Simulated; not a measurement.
# ScAl: the cost of one run

Method: DFT PBE, scalar-relativistic, plane waves, PAW.

3 further runs of the same task are left out: 3 set aside as unsound or not needed.

## 1. The starting structure

Symmetry: Pm-3m, No. 221, cubic system. The conventional cell has a = 3.379 Å, b = 3.379 Å, c = 3.379 Å, α = 90.00°, β = 90.00°, γ = 90.00°. Sc (site symmetry m-3m) is surrounded by 8 Al at 2.93 Å. Al (site symmetry m-3m) has 8 Sc at 2.93 Å as nearest neighbours.

As a file:

```cif
data_structure
_symmetry_space_group_name_H-M 'P 1'
_symmetry_Int_Tables_number 1
_cell_length_a 3.3791
_cell_length_b 4.7788
_cell_length_c 4.7788
_cell_angle_alpha 90.000
_cell_angle_beta 90.000
_cell_angle_gamma 90.000
_cell_volume 77.17
loop_
_atom_site_label
_atom_site_type_symbol
_atom_site_fract_x
_atom_site_fract_y
_atom_site_fract_z
_atom_site_occupancy
Sc1 Sc 0.50000 0.50000 0.00000 1
Sc2 Sc 0.50000 0.00000 0.50000 1
Al1 Al 0.00000 0.00000 0.00000 1
Al2 Al 0.00000 0.50000 0.50000 1
```

It goes back to an entry of the Materials Project, which need not be the stable form.

It is built from the cell relaxed beforehand with the same method (19.29 Å³/atom).

## 2. The undisturbed cell

The input, input.yaml:

```yaml
crystal:
  lattice:
    - [-3.3790994143, 0.0, 0.0]
    - [0.0, 3.3790994143, 3.3790994143]
    - [0.0, 3.3790994143, -3.3790994143]
  atoms:
    - { symbol: Sc, position: [0.5, 0.5, 0.0] }
    - { symbol: Sc, position: [0.5, 0.0, 0.5] }
    - { symbol: Al, position: [1.0, 0.0, 1.0] }
    - { symbol: Al, position: [1.0, 0.5, 0.5] }
basis:
  ecutwfc: 420
kpoints:
  mp_grid: { grid: [10, 8, 8] }
hamiltonian:
  xc: pbe
scf:
  occupations: { method: gaussian, width: 0.15 }
output:
  forces: true
  stress: true
  eigenvalues: true
```

Launch:

```console
$ dft run input.yaml --threads 1 --pin off --max-ram 2560MiB --backend cpu --events-out ev --progress --plain --runs-dir out
```

What time and memory should one allow on 1 thread of Intel Xeon Platinum 8175M at 2.50GHz (Skylake/Cascade Lake), shared host?

About 6.3 s, with a peak of 0.45 GiB.
